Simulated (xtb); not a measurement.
# GFN1-xTB run of C2H7N2Si (SMILES [H]/N=[C]/CN[SiH3])

What is the energy change on altering one bond length of C2H7N2Si at GFN1-xTB? 

The results are computed with xtb 6.7.1.

6 further runs of the same task are left out: 6 set aside as unsound or not needed.

## (1) Starting point

C2H7N2Si has 12 atoms, charge 0, and is taken as a doublet. SMILES: `[H]/N=[C]/CN[SiH3]`. The coordinates come from a GFN2-xTB relaxation. This is one conformer, not always the lowest.

Bond lengths: N1–C2 1.238 Å, C2–C3 1.474 Å, C3–N4 1.448 Å, N4–Si5 1.724 Å, N1–H6 1.012 Å, C3–H7 1.098 Å, C3–H8 1.093 Å, N4–H9 1.010 Å, Si5–H10 1.461 Å, Si5–H11 1.465 Å, Si5–H12 1.468 Å. Some angles: N1–C2–C3 128.3°, C2–C3–N4 115.7°, C3–N4–Si5 122.3°, C2–N1–H6 120.7°, C2–C3–H7 107.3°, C2–C3–H8 108.0°, N4–C3–H7 109.8°, N4–C3–H8 108.3°, C3–N4–H9 110.6°, Si5–N4–H9 116.4°.

## (2) Energy and gradient at GFN1-xTB

Input file coord:

```
$coord angs
    -1.6730000     1.3280900     0.4299800  N
    -1.0741500     0.6724000     1.2928200  C
     0.2595900     0.0519100     1.2049500  C
     0.9170100     0.1544100    -0.0806800  N
     0.5535500    -0.9090300    -1.3874200  Si
    -2.5939400     1.7060000     0.6144000  H
     0.8859500     0.5137200     1.9800600  H
     0.1555300    -1.0077700     1.4539200  H
     1.0789000     1.1219600    -0.3210600  H
     1.5075600    -0.5251900    -2.4250000  H
     0.8003100    -2.2496100    -0.8508100  H
    -0.8173100    -0.8568900    -1.9111600  H
$end
```

Launch:

```sh
$ xtb coord --uhf 1 --grad --gfn 1 > run.log 2> xtb.err
```

What it wrote, cut to the lines that bear on the results:

```text
* xtb version 6.7.1
[...]
          :  # basis functions                  40          :
[...]
          :  # electrons                        29          :
[...]
          :  Hamiltonian                  GFN1-xTB          :
[...]
          :  net charge                          0          :
          :  unpaired electrons                  1          :
[...]
   *** convergence criteria satisfied after 11 iterations ***
[...]
         ::                     SUMMARY                     ::
         :::::::::::::::::::::::::::::::::::::::::::::::::::::
         :: total energy             -16.187001322787 Eh    ::
         :: gradient norm              0.032921863907 Eh/a0 ::
         :: HOMO-LUMO gap              2.203663249427 eV    ::
         ::.................................................::
         :: SCC energy               -16.372149150572 Eh    ::
         :: -> electrostatic           0.029236383220 Eh    ::
         :: repulsion energy           0.189415631619 Eh    ::
         :: dispersion energy         -0.004267803834 Eh    ::
         :: halogen bond corr.         0.000000000000 Eh    ::
         :: add. restraining           0.000000000000 Eh    ::
         :: total charge               0.000000000000 e     ::
         :::::::::::::::::::::::::::::::::::::::::::::::::::::
[...]
        15        1.0000           -0.3272013              -8.9036 (HOMO)
        16                         -0.2462182              -6.6999 (LUMO)
[...]
     #   Z sym  total        # sym  WBO       # sym  WBO       # sym  WBO
 ---------------------------------------------------------------------------
     1   7      3.229 --     2      2.195     6      0.919
     2   6      3.395 --     1      2.195     3      1.040
     3   6      3.972 --     2      1.040     7      0.954     8      0.953
                             4      0.935
     4   7      3.262 --     5      1.307     3      0.935     9      0.906
     5  14      4.261 --     4      1.307    11      0.942    10      0.941
                            12      0.938
     6   1      0.984 --     1      0.919
     7   1      1.024 --     3      0.954
     8   1      1.019 --     3      0.953
     9   1      0.957 --     4      0.906
    10   1      0.989 --     5      0.941
    11   1      0.989 --     5      0.942
[...]
          | TOTAL ENERGY              -16.187001322787 Eh   |
          | GRADIENT NORM               0.032921863907 Eh/α |
          | HOMO-LUMO GAP               2.203663249427 eV   |
           -------------------------------------------------
[...]
```

Standard error:

```text
normal termination of xtb
```

Wall time 0.039 s (1 thread of Arm Neoverse N1, shared host).

## (3) The distorted shape at the same level

Input file mol.xyz:

```xyz
12

N     -1.53482400     1.27138900     0.40231000
C     -0.93597400     0.61569900     1.26515000
C      0.39776600    -0.00479100     1.17728000
N      1.05518600     0.09770900    -0.10835000
Si     0.69172600    -0.96573100    -1.41509000
H     -2.59394000     1.70600000     0.61440000
H      1.02412600     0.45701900     1.95239000
H      0.29370600    -1.06447100     1.42625000
H      1.21707600     1.06525900    -0.34873000
H      1.64573600    -0.58189100    -2.45267000
H      0.93848600    -2.30631100    -0.87848000
H     -0.67913400    -0.91359100    -1.93883000
```

Launch:

```sh
$ xtb mol.xyz --gfn 1 --grad -u 1 | tee out.txt
```

What it wrote, cut to the lines that bear on the results:

```text
* xtb version 6.7.1
[...]
          :  # basis functions                  40          :
[...]
          :  # electrons                        29          :
[...]
          :  Hamiltonian                  GFN1-xTB          :
[...]
          :  net charge                          0          :
          :  unpaired electrons                  1          :
[...]
   *** convergence criteria satisfied after 11 iterations ***
[...]
         ::                     SUMMARY                     ::
         :::::::::::::::::::::::::::::::::::::::::::::::::::::
         :: total energy             -16.175009889861 Eh    ::
         :: gradient norm              0.101995340046 Eh/a0 ::
         :: HOMO-LUMO gap              2.270444479263 eV    ::
         ::.................................................::
         :: SCC energy               -16.346686834437 Eh    ::
         :: -> electrostatic           0.029356469462 Eh    ::
         :: repulsion energy           0.175925935007 Eh    ::
         :: dispersion energy         -0.004248990431 Eh    ::
         :: halogen bond corr.         0.000000000000 Eh    ::
         :: add. restraining           0.000000000000 Eh    ::
         :: total charge               0.000000000000 e     ::
         :::::::::::::::::::::::::::::::::::::::::::::::::::::
[...]
        15        1.0000           -0.3285643              -8.9407 (HOMO)
        16                         -0.2451271              -6.6702 (LUMO)
[...]
          | TOTAL ENERGY              -16.175009889861 Eh   |
          | GRADIENT NORM               0.101995340046 Eh/α |
          | HOMO-LUMO GAP               2.270444479263 eV   |
           -------------------------------------------------
[...]
```

Standard error:

```text
normal termination of xtb
```

Wall time 0.038 s (1 thread of Arm Neoverse N1, shared host).

## (4) What came out

At GFN1-xTB:

| quantity | value |
| --- | --- |
| first shape: total energy | -16.18700 Eh |
| first shape: dipole moment | 2.13 D |
| first shape: HOMO energy (partly filled) | -8.90 eV |
| first shape: LUMO energy | -6.70 eV |
| first shape: dispersion energy | -11.21 kJ/mol |
| first shape: largest force on an atom | 1.067 eV/Å |
| distorted shape: total energy | -16.17501 Eh |
| distorted shape: dipole moment | 2.14 D |
| distorted shape: HOMO energy (partly filled) | -8.94 eV |
| distorted shape: LUMO energy | -6.67 eV |
| distorted shape: dispersion energy | -11.16 kJ/mol |
| distorted shape: largest force on an atom | 3.708 eV/Å |
| energy change with the N1–H6 bond stretched from 1.012 to 1.164 Å | 0.326 eV |

What this shows: With the N1–H6 bond stretched from 1.012 to 1.164 Å the energy rises by 0.33 eV (31.5 kJ/mol). The first shape isn't relaxed at this level, so the change isn't measured from a minimum. The largest force (first shape) is 1.07 eV/Å: the shape isn't a stationary point for this species at this level.
